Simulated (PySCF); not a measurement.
# C₂H₂BrFSi: core binding energies at several levels of theory

How much do the core binding energies of C₂H₂BrFSi (`C#C[Si@H](F)Br`) depend on the level of theory, and what does each level cost?

The runs use PySCF 2.14.0, with density-fitted response routines of our own; the level of theory stands in each step. All values are computed, except where a source is named. Atoms are numbered from 0 throughout.

### 1 The starting structure

7 atoms, charge 0, multiplicity 1; geometry from: PBE0-D3(BJ)/def2-SVP.

Bonds of the start (Å): C0–C1 1.22, C1–Si2 1.82, Si2–F3 1.62, Si2–Br4 2.20, C0–H5 1.08, Si2–H6 1.48.

### 2 Core-electron binding energies: SCAN, X2C

Job settings and geometry (Å):

```
{"job": {"kind": "xps"}, "charge": 0, "multiplicity": 1}
C      1.943893     0.497234    -0.206218
C      0.785697     0.159392    -0.052549
Si    -0.942151    -0.335404     0.208722
F     -1.150041    -1.833794    -0.358232
Br    -2.259259     1.015603    -0.928159
H      2.970196     0.789768    -0.346343
H     -1.321219    -0.324758     1.637069
```

Level: delta-SCF UKS SCAN, pcX-2 on the ionised atom, pcseg-1 elsewhere, spin-free X2C.

The run is started by

```console
> OMP_NUM_THREADS=1 python probes_run.py task.json out
```

This one command runs all jobs of the session in turn.

What it wrote:

```text
ground state, core basis on atom 0 (C), 128 functions
  cycle   1  E = -3065.92825180  |g| = 6.16e-01
  cycle   2  E = -3065.81188014  |g| = 1.02e+00
  cycle   3  E = -3066.00437980  |g| = 1.56e-01
  cycle   4  E = -3066.00912187  |g| = 4.82e-02
  cycle   5  E = -3066.00923247  |g| = 4.62e-02
  cycle   6  E = -3066.00978285  |g| = 5.20e-03
  cycle   7  E = -3066.00979479  |g| = 9.21e-04
  cycle   8  E = -3066.00979460  |g| = 3.79e-04
  E(ground) = -3066.18422590 Eh
hole in C 1s of atom 0
  cycle   1  E = -3054.72630811  |g| = 1.50e+00
  cycle   2  E = -3049.62783676  |g| = 2.60e+00
  cycle   3  E = -3054.65322391  |g| = 9.55e-01
  cycle   4  E = -3055.00931631  |g| = 7.63e-01
  cycle   5  E = -3055.25244763  |g| = 3.29e-01
  cycle   6  E = -3055.29998971  |g| = 8.27e-02
  cycle   7  E = -3055.30292800  |g| = 4.89e-02
  cycle   8  E = -3055.30427258  |g| = 1.53e-02
  cycle   9  E = -3055.30459543  |g| = 1.13e-02
  cycle  10  E = -3055.30479663  |g| = 6.75e-03
  cycle  11  E = -3055.30492314  |g| = 3.69e-03
  cycle  12  E = -3055.30495243  |g| = 1.39e-03
  cycle  13  E = -3055.30495327  |g| = 4.45e-04
  E(ion) = -3055.47773163 Eh   <S^2> = 0.8712   hole on atom = 1.000   binding energy = 291.339 eV
ground state, core basis on atom 1 (C), 128 functions
  cycle   1  E = -3066.01080450  |g| = 6.48e-02
  cycle   2  E = -3066.00880081  |g| = 9.26e-02
  cycle   3  E = -3066.01032983  |g| = 5.22e-02
  cycle   4  E = -3066.01106965  |g| = 7.58e-03
  cycle   5  E = -3066.01108118  |g| = 1.36e-03
  cycle   6  E = -3066.01108065  |g| = 3.85e-04
  E(ground) = -3066.18568385 Eh
hole in C 1s of atom 1
  cycle   1  E = -3054.74746445  |g| = 1.51e+00
  cycle   2  E = -3049.06030976  |g| = 2.70e+00
  cycle   3  E = -3054.40986249  |g| = 1.07e+00
  cycle   4  E = -3055.16622149  |g| = 5.60e-01
  cycle   5  E = -3055.23220550  |g| = 4.12e-01
  cycle   6  E = -3055.31696338  |g| = 4.99e-02
  cycle   7  E = -3055.31893117  |g| = 2.19e-02
  cycle   8  E = -3055.31956885  |g| = 1.29e-02
  cycle   9  E = -3055.31994476  |g| = 8.21e-03
  cycle  10  E = -3055.32010296  |g| = 6.18e-03
  cycle  11  E = -3055.32015086  |g| = 4.02e-03
  cycle  12  E = -3055.32016608  |g| = 9.52e-04
  cycle  13  E = -3055.32017186  |g| = 3.39e-04
  E(ion) = -3055.49296253 Eh   <S^2> = 0.8635   hole on atom = 1.000   binding energy = 290.964 eV
ground state, core basis on atom 2 (Si), 139 functions
  cycle   1  E = -3066.11126712  |g| = 2.92e-01
  cycle   2  E = -3066.10915940  |g| = 1.06e-01
  cycle   3  E = -3066.09686304  |g| = 2.32e-01
  cycle   4  E = -3066.11174985  |g| = 2.74e-02
  cycle   5  E = -3066.11190840  |g| = 4.79e-03
  cycle   6  E = -3066.11191034  |g| = 6.51e-04
  cycle   7  E = -3066.11190964  |g| = 3.64e-04
  E(ground) = -3066.24490748 Eh
hole in Si 1s of atom 2
  cycle   1  E = -2997.09409048  |g| = 4.35e+00
  cycle   2  E = -2996.19731670  |g| = 2.57e+00
  cycle   3  E = -2996.41227459  |g| = 1.63e+00
  cycle   4  E = -2997.80454510  |g| = 7.79e-01
  cycle   5  E = -2998.05226569  |g| = 4.01e-01
  cycle   6  E = -2998.14100843  |g| = 8.35e-02
  cycle   7  E = -2998.14485252  |g| = 4.03e-02
  cycle   8  E = -2998.14604534  |g| = 7.78e-03
  cycle   9  E = -2998.14608137  |g| = 3.11e-03
  cycle  10  E = -2998.14608161  |g| = 2.36e-03
  cycle  11  E = -2998.14608480  |g| = 3.98e-04
  E(ion) = -2998.28648669 Eh   <S^2> = 0.7524   hole on atom = 1.000   binding energy = 1849.243 eV
hole in Si 2p of atom 2
  cycle   1  E = -3061.76298824  |g| = 1.24e+00
  cycle   2  E = -3060.91077933  |g| = 1.61e+00
  cycle   3  E = -3061.70433536  |g| = 8.00e-01
  cycle   4  E = -3062.02364000  |g| = 3.40e-01
  cycle   5  E = -3062.07598160  |g| = 1.34e-01
  cycle   6  E = -3062.08612390  |g| = 2.56e-02
  cycle   7  E = -3062.08649548  |g| = 1.11e-02
  cycle   8  E = -3062.08657710  |g| = 2.74e-03
  cycle   9  E = -3062.08658242  |g| = 1.34e-03
  cycle  10  E = -3062.08658207  |g| = 6.78e-04
  cycle  11  E = -3062.08658332  |g| = 1.39e-04
  E(ion) = -3062.22948705 Eh   <S^2> = 0.7519   hole on atom = 1.003   binding energy = 109.265 eV
  2p3/2 = 109.105 eV   2p1/2 = 109.733 eV
ground state, core basis on atom 3 (F), 128 functions
  cycle   1  E = -3066.05191319  |g| = 1.24e-01
  cycle   2  E = -3066.05106122  |g| = 9.05e-02
  cycle   3  E = -3066.05135580  |g| = 7.55e-02
  cycle   4  E = -3066.05212449  |g| = 2.81e-02
  cycle   5  E = -3066.05233077  |g| = 3.61e-03
  cycle   6  E = -3066.05233512  |g| = 6.05e-04
  cycle   7  E = -3066.05233461  |g| = 8.90e-05
  E(ground) = -3066.22889928 Eh
hole in F 1s of atom 3
  cycle   1  E = -3039.69276479  |g| = 2.58e+00
  cycle   2  E = -3039.50280510  |g| = 2.17e+00
  cycle   3  E = -3040.39665216  |g| = 5.93e-01
  cycle   4  E = -3040.28718476  |g| = 6.92e-01
  cycle   5  E = -3040.58399669  |g| = 1.12e-01
  cycle   6  E = -3040.58986560  |g| = 4.79e-02
  cycle   7  E = -3040.59138030  |g| = 6.91e-03
  cycle   8  E = -3040.59140829  |g| = 3.44e-03
  cycle   9  E = -3040.59141452  |g| = 1.00e-03
  cycle  10  E = -3040.59141570  |g| = 3.53e-04
  E(ion) = -3040.77368193 Eh   <S^2> = 0.7568   hole on atom = 1.000   binding energy = 692.672 eV
```

Wall time 17 s (1 thread of Arm Neoverse V1, shared host); peak memory 0.42 GiB.

Binding energies by hole, beside the orbital energy of the ground state; the difference holds orbital relaxation and, for a density functional, its self-interaction error:

| hole | stands for | environment | ΔSCF (eV; 2p as the shell's mean) | −ε (eV) | ⟨S²⟩ |
| --- | --- | --- | --- | --- | --- |
| C1s on C0 | C0 | terminal alkyne carbon | 291.34 (doubtful) | 274.7 | 0.871 |
| C1s on C1 | C1 | alkyne carbon | 290.96 (doubtful) | 274.1 | 0.863 |
| Si1s on Si2 | Si2 | silicon bonded to C, Br, F, H | 1849.24 | 1795.9 | 0.752 |
| Si2p on Si2 | Si2 | silicon bonded to C, Br, F, H | 109.31 | 98.5 | 0.752 |
| F1s on F3 | F3 | fluorine bonded to Si | 692.67 | 666.9 | 0.757 |

Doubtful: the ion did not converge, its hole moved, or its ⟨S²⟩ is well above 0.75.

With the spin-orbit splitting: Si2 2p3/2 109.10, 2p1/2 109.73 eV. The table gives each 2p level as the mean over the whole 2p shell (two parts 2p3/2, one part 2p1/2), which differs a little from the single hole in the log.

### 3 X-ray photoelectron lines: B3LYP, X2C

The job, as its differences from that of step 2:

```diff
@@ -1,2 +1,2 @@
-{"job": {"kind": "xps"}, "charge": 0, "multiplicity": 1}
+{"job": {"kind": "xps", "xc": "B3LYP"}, "charge": 0, "multiplicity": 1}
 C      1.943893     0.497234    -0.206218
```

With the program's defaults for keys left out, this is: delta-SCF UKS B3LYP, pcX-2 on the ionised atom, pcseg-1 elsewhere, spin-free X2C.

What it wrote:

```text
ground state, core basis on atom 0 (C), 128 functions
  cycle   1  E = -3066.07007397  |g| = 6.03e-01
  cycle   2  E = -3065.99327582  |g| = 9.09e-01
  cycle   3  E = -3066.14576061  |g| = 1.08e-01
  cycle   4  E = -3066.14793699  |g| = 3.22e-02
  cycle   5  E = -3066.14808025  |g| = 2.16e-02
  cycle   6  E = -3066.14819258  |g| = 4.22e-03
  cycle   7  E = -3066.14819314  |g| = 5.03e-04
  cycle   8  E = -3066.14819748  |g| = 1.34e-04
  E(ground) = -3066.15065850 Eh
hole in C 1s of atom 0
  cycle   1  E = -3054.86795528  |g| = 1.51e+00
  cycle   2  E = -3050.18933606  |g| = 2.66e+00
  cycle   3  E = -3054.94936042  |g| = 8.44e-01
  cycle   4  E = -3055.22546626  |g| = 6.63e-01
  cycle   5  E = -3055.40403829  |g| = 2.64e-01
  cycle   6  E = -3055.43405491  |g| = 5.43e-02
  cycle   7  E = -3055.43528644  |g| = 2.88e-02
  cycle   8  E = -3055.43572471  |g| = 8.62e-03
  cycle   9  E = -3055.43579336  |g| = 4.80e-03
  cycle  10  E = -3055.43582518  |g| = 2.46e-03
  cycle  11  E = -3055.43584707  |g| = 1.09e-03
  cycle  12  E = -3055.43585165  |g| = 2.39e-04
  E(ion) = -3055.43835892 Eh   <S^2> = 0.7902   hole on atom = 1.000   binding energy = 291.497 eV
ground state, core basis on atom 1 (C), 128 functions
  cycle   1  E = -3066.14910513  |g| = 4.62e-02
  cycle   2  E = -3066.14848510  |g| = 5.43e-02
  cycle   3  E = -3066.14896818  |g| = 3.22e-02
  cycle   4  E = -3066.14923376  |g| = 3.71e-03
  cycle   5  E = -3066.14923523  |g| = 5.04e-04
  cycle   6  E = -3066.14923745  |g| = 9.80e-05
  E(ground) = -3066.15184769 Eh
hole in C 1s of atom 1
  cycle   1  E = -3054.89053050  |g| = 1.51e+00
  cycle   2  E = -3053.21886704  |g| = 2.21e+00
  cycle   3  E = -3055.33268980  |g| = 4.11e-01
  cycle   4  E = -3055.40525162  |g| = 2.80e-01
  cycle   5  E = -3055.44466187  |g| = 1.22e-01
  cycle   6  E = -3055.45102863  |g| = 4.04e-02
  cycle   7  E = -3055.45193794  |g| = 1.02e-02
  cycle   8  E = -3055.45208707  |g| = 4.87e-03
  cycle   9  E = -3055.45217344  |g| = 2.93e-03
  cycle  10  E = -3055.45220118  |g| = 2.44e-03
  cycle  11  E = -3055.45220518  |g| = 4.81e-04
  E(ion) = -3055.45480732 Eh   <S^2> = 0.7855   hole on atom = 1.000   binding energy = 291.081 eV
ground state, core basis on atom 2 (Si), 139 functions
  cycle   1  E = -3066.22190274  |g| = 1.70e-01
  cycle   2  E = -3066.22201348  |g| = 5.23e-02
  cycle   3  E = -3066.22212859  |g| = 3.43e-02
  cycle   4  E = -3066.22233050  |g| = 1.73e-02
  cycle   5  E = -3066.22240664  |g| = 4.09e-03
  cycle   6  E = -3066.22241125  |g| = 2.95e-04
  E(ground) = -3066.22589569 Eh
hole in Si 1s of atom 2
  cycle   1  E = -2997.24325494  |g| = 4.39e+00
  cycle   2  E = -2996.84464409  |g| = 2.36e+00
  cycle   3  E = -2997.16907404  |g| = 1.37e+00
  cycle   4  E = -2998.08441686  |g| = 6.53e-01
  cycle   5  E = -2998.26924907  |g| = 2.86e-01
  cycle   6  E = -2998.31259251  |g| = 4.49e-02
  cycle   7  E = -2998.31357875  |g| = 1.97e-02
  cycle   8  E = -2998.31379164  |g| = 4.56e-03
  cycle   9  E = -2998.31379731  |g| = 2.14e-03
  cycle  10  E = -2998.31379819  |g| = 3.37e-04
  E(ion) = -2998.31728675 Eh   <S^2> = 0.7517   hole on atom = 1.000   binding energy = 1847.887 eV
hole in Si 2p of atom 2
  cycle   1  E = -3061.88134465  |g| = 1.24e+00
  cycle   2  E = -3061.38165139  |g| = 1.40e+00
  cycle   3  E = -3061.97963216  |g| = 6.37e-01
  cycle   4  E = -3062.17768542  |g| = 2.42e-01
  cycle   5  E = -3062.20341917  |g| = 9.11e-02
  cycle   6  E = -3062.20791362  |g| = 1.19e-02
  cycle   7  E = -3062.20799091  |g| = 4.23e-03
  cycle   8  E = -3062.20799936  |g| = 1.02e-03
  cycle   9  E = -3062.20799931  |g| = 6.37e-04
  cycle  10  E = -3062.20799816  |g| = 1.14e-04
  E(ion) = -3062.21146702 Eh   <S^2> = 0.7520   hole on atom = 1.003   binding energy = 109.238 eV
  2p3/2 = 109.085 eV   2p1/2 = 109.709 eV
ground state, core basis on atom 3 (F), 128 functions
  cycle   1  E = -3066.19698226  |g| = 8.56e-02
  cycle   2  E = -3066.19666211  |g| = 5.80e-02
  cycle   3  E = -3066.19687476  |g| = 4.44e-02
  cycle   4  E = -3066.19718003  |g| = 1.45e-02
  cycle   5  E = -3066.19723198  |g| = 2.21e-03
  cycle   6  E = -3066.19723560  |g| = 3.43e-04
  E(ground) = -3066.19997870 Eh
hole in F 1s of atom 3
  cycle   1  E = -3039.84793282  |g| = 2.60e+00
  cycle   2  E = -3039.81041836  |g| = 2.12e+00
  cycle   3  E = -3040.67010165  |g| = 4.16e-01
  cycle   4  E = -3040.60606780  |g| = 5.05e-01
  cycle   5  E = -3040.75161099  |g| = 6.80e-02
  cycle   6  E = -3040.75389492  |g| = 1.99e-02
  cycle   7  E = -3040.75414101  |g| = 2.85e-03
  cycle   8  E = -3040.75414955  |g| = 9.39e-04
  cycle   9  E = -3040.75414876  |g| = 2.76e-04
  E(ion) = -3040.75704212 Eh   <S^2> = 0.7545   hole on atom = 1.000   binding energy = 692.338 eV
```

Wall time 27 s (1 thread of Arm Neoverse V1, shared host); peak memory 0.54 GiB.

Binding energies by hole, beside the orbital energy of the ground state; the difference holds orbital relaxation and, for a density functional, its self-interaction error:

| hole | stands for | environment | ΔSCF (eV; 2p as the shell's mean) | −ε (eV) | ⟨S²⟩ |
| --- | --- | --- | --- | --- | --- |
| C1s on C0 | C0 | terminal alkyne carbon | 291.50 | 278.0 | 0.790 |
| C1s on C1 | C1 | alkyne carbon | 291.08 | 277.4 | 0.786 |
| Si1s on Si2 | Si2 | silicon bonded to C, Br, F, H | 1847.89 | 1805.4 | 0.752 |
| Si2p on Si2 | Si2 | silicon bonded to C, Br, F, H | 109.29 | 101.1 | 0.752 |
| F1s on F3 | F3 | fluorine bonded to Si | 692.34 | 672.3 | 0.755 |

With the spin-orbit splitting: Si2 2p3/2 109.08, 2p1/2 109.71 eV. The table gives each 2p level as the mean over the whole 2p shell (two parts 2p3/2, one part 2p1/2), which differs a little from the single hole in the log.

### 4 Core-electron binding energies: PBE0, X2C

The job, as its differences from that of step 3:

```diff
@@ -1,2 +1,2 @@
-{"job": {"kind": "xps", "xc": "B3LYP"}, "charge": 0, "multiplicity": 1}
+{"job": {"kind": "xps", "xc": "PBE0"}, "charge": 0, "multiplicity": 1}
 C      1.943893     0.497234    -0.206218
```

Level: delta-SCF UKS PBE0, pcX-2 on the ionised atom, pcseg-1 elsewhere, spin-free X2C.

What it wrote:

```text
ground state, core basis on atom 0 (C), 128 functions
  cycle   1  E = -3065.40806832  |g| = 5.59e-01
  cycle   2  E = -3065.36298777  |g| = 7.73e-01
  cycle   3  E = -3065.47373445  |g| = 9.01e-02
  cycle   4  E = -3065.47521904  |g| = 2.65e-02
  cycle   5  E = -3065.47534342  |g| = 1.46e-02
  cycle   6  E = -3065.47539517  |g| = 3.95e-03
  cycle   7  E = -3065.47539721  |g| = 4.37e-04
  E(ground) = -3065.47719997 Eh
hole in C 1s of atom 0
  cycle   1  E = -3054.21336096  |g| = 1.51e+00
  cycle   2  E = -3050.20635145  |g| = 2.59e+00
  cycle   3  E = -3054.39463616  |g| = 7.54e-01
  cycle   4  E = -3054.61524225  |g| = 5.96e-01
  cycle   5  E = -3054.75892209  |g| = 2.25e-01
  cycle   6  E = -3054.78105502  |g| = 4.15e-02
  cycle   7  E = -3054.78186621  |g| = 2.25e-02
  cycle   8  E = -3054.78218046  |g| = 8.11e-03
  cycle   9  E = -3054.78228633  |g| = 5.21e-03
  cycle  10  E = -3054.78235658  |g| = 3.19e-03
  cycle  11  E = -3054.78240120  |g| = 1.04e-03
  cycle  12  E = -3054.78240621  |g| = 2.25e-04
  E(ion) = -3054.78425329 Eh   <S^2> = 0.8129   hole on atom = 1.000   binding energy = 290.970 eV
ground state, core basis on atom 1 (C), 128 functions
  cycle   1  E = -3065.47673836  |g| = 6.25e-02
  cycle   2  E = -3065.47603514  |g| = 5.80e-02
  cycle   3  E = -3065.47636367  |g| = 4.56e-02
  cycle   4  E = -3065.47689995  |g| = 1.65e-03
  cycle   5  E = -3065.47690029  |g| = 2.10e-04
  E(ground) = -3065.47884051 Eh
hole in C 1s of atom 1
  cycle   1  E = -3054.23519119  |g| = 1.51e+00
  cycle   2  E = -3053.44685085  |g| = 1.85e+00
  cycle   3  E = -3054.59748385  |g| = 6.66e-01
  cycle   4  E = -3054.76244691  |g| = 2.55e-01
  cycle   5  E = -3054.79666604  |g| = 4.03e-02
  cycle   6  E = -3054.79773382  |g| = 1.37e-02
  cycle   7  E = -3054.79794055  |g| = 6.94e-03
  cycle   8  E = -3054.79807341  |g| = 4.43e-03
  cycle   9  E = -3054.79817057  |g| = 2.72e-03
  cycle  10  E = -3054.79818173  |g| = 1.17e-03
  cycle  11  E = -3054.79818212  |g| = 2.95e-04
  E(ion) = -3054.80010864 Eh   <S^2> = 0.8059   hole on atom = 1.000   binding energy = 290.583 eV
ground state, core basis on atom 2 (Si), 139 functions
  cycle   1  E = -3065.54922329  |g| = 2.13e-01
  cycle   2  E = -3065.54934608  |g| = 4.30e-02
  cycle   3  E = -3065.54941947  |g| = 3.19e-02
  cycle   4  E = -3065.54965334  |g| = 4.57e-03
  cycle   5  E = -3065.54965640  |g| = 2.04e-03
  cycle   6  E = -3065.54965529  |g| = 2.38e-04
  E(ground) = -3065.55233287 Eh
hole in Si 1s of atom 2
  cycle   1  E = -2996.60030272  |g| = 4.38e+00
  cycle   2  E = -2996.45674380  |g| = 2.18e+00
  cycle   3  E = -2996.75069270  |g| = 1.25e+00
  cycle   4  E = -2997.50336159  |g| = 5.62e-01
  cycle   5  E = -2997.64276245  |g| = 2.26e-01
  cycle   6  E = -2997.66988799  |g| = 3.34e-02
  cycle   7  E = -2997.67039496  |g| = 1.49e-02
  cycle   8  E = -2997.67050536  |g| = 3.45e-03
  cycle   9  E = -2997.67050870  |g| = 1.36e-03
  cycle  10  E = -2997.67051136  |g| = 2.47e-04
  E(ion) = -2997.67317419 Eh   <S^2> = 0.7518   hole on atom = 1.000   binding energy = 1847.086 eV
hole in Si 2p of atom 2
  cycle   1  E = -3061.22040615  |g| = 1.23e+00
  cycle   2  E = -3060.85894076  |g| = 1.28e+00
  cycle   3  E = -3061.35599576  |g| = 5.84e-01
  cycle   4  E = -3061.52462848  |g| = 2.04e-01
  cycle   5  E = -3061.54311845  |g| = 7.36e-02
  cycle   6  E = -3061.54602781  |g| = 9.50e-03
  cycle   7  E = -3061.54606889  |g| = 3.76e-03
  cycle   8  E = -3061.54607734  |g| = 9.33e-04
  cycle   9  E = -3061.54607796  |g| = 4.84e-04
  E(ion) = -3061.54872213 Eh   <S^2> = 0.7524   hole on atom = 1.003   binding energy = 108.944 eV
  2p3/2 = 108.790 eV   2p1/2 = 109.412 eV
ground state, core basis on atom 3 (F), 128 functions
  cycle   1  E = -3065.52469725  |g| = 1.11e-01
  cycle   2  E = -3065.52450127  |g| = 4.96e-02
  cycle   3  E = -3065.52445068  |g| = 5.17e-02
  cycle   4  E = -3065.52487912  |g| = 1.03e-02
  cycle   5  E = -3065.52490683  |g| = 1.59e-03
  cycle   6  E = -3065.52490579  |g| = 2.58e-04
  E(ground) = -3065.52699436 Eh
hole in F 1s of atom 3
  cycle   1  E = -3039.19401279  |g| = 2.60e+00
  cycle   2  E = -3039.27369031  |g| = 2.01e+00
  cycle   3  E = -3040.04423151  |g| = 3.57e-01
  cycle   4  E = -3040.00318815  |g| = 4.21e-01
  cycle   5  E = -3040.10274647  |g| = 5.26e-02
  cycle   6  E = -3040.10412483  |g| = 1.43e-02
  cycle   7  E = -3040.10425450  |g| = 2.00e-03
  cycle   8  E = -3040.10425667  |g| = 6.96e-04
  cycle   9  E = -3040.10425668  |g| = 2.40e-04
  E(ion) = -3040.10643370 Eh   <S^2> = 0.7551   hole on atom = 1.000   binding energy = 691.729 eV
```

Wall time 26 s (1 thread of Arm Neoverse V1, shared host); peak memory 0.55 GiB.

Binding energies by hole, beside the orbital energy of the ground state; the difference holds orbital relaxation and, for a density functional, its self-interaction error:

| hole | stands for | environment | ΔSCF (eV; 2p as the shell's mean) | −ε (eV) | ⟨S²⟩ |
| --- | --- | --- | --- | --- | --- |
| C1s on C0 | C0 | terminal alkyne carbon | 290.97 | 279.5 | 0.813 |
| C1s on C1 | C1 | alkyne carbon | 290.58 | 278.9 | 0.806 |
| Si1s on Si2 | Si2 | silicon bonded to C, Br, F, H | 1847.09 | 1809.2 | 0.752 |
| Si2p on Si2 | Si2 | silicon bonded to C, Br, F, H | 109.00 | 101.9 | 0.752 |
| F1s on F3 | F3 | fluorine bonded to Si | 691.73 | 674.7 | 0.755 |

With the spin-orbit splitting: Si2 2p3/2 108.79, 2p1/2 109.41 eV. The table gives each 2p level as the mean over the whole 2p shell (two parts 2p3/2, one part 2p1/2), which differs a little from the single hole in the log.

(Continued in part 2 of 3.)
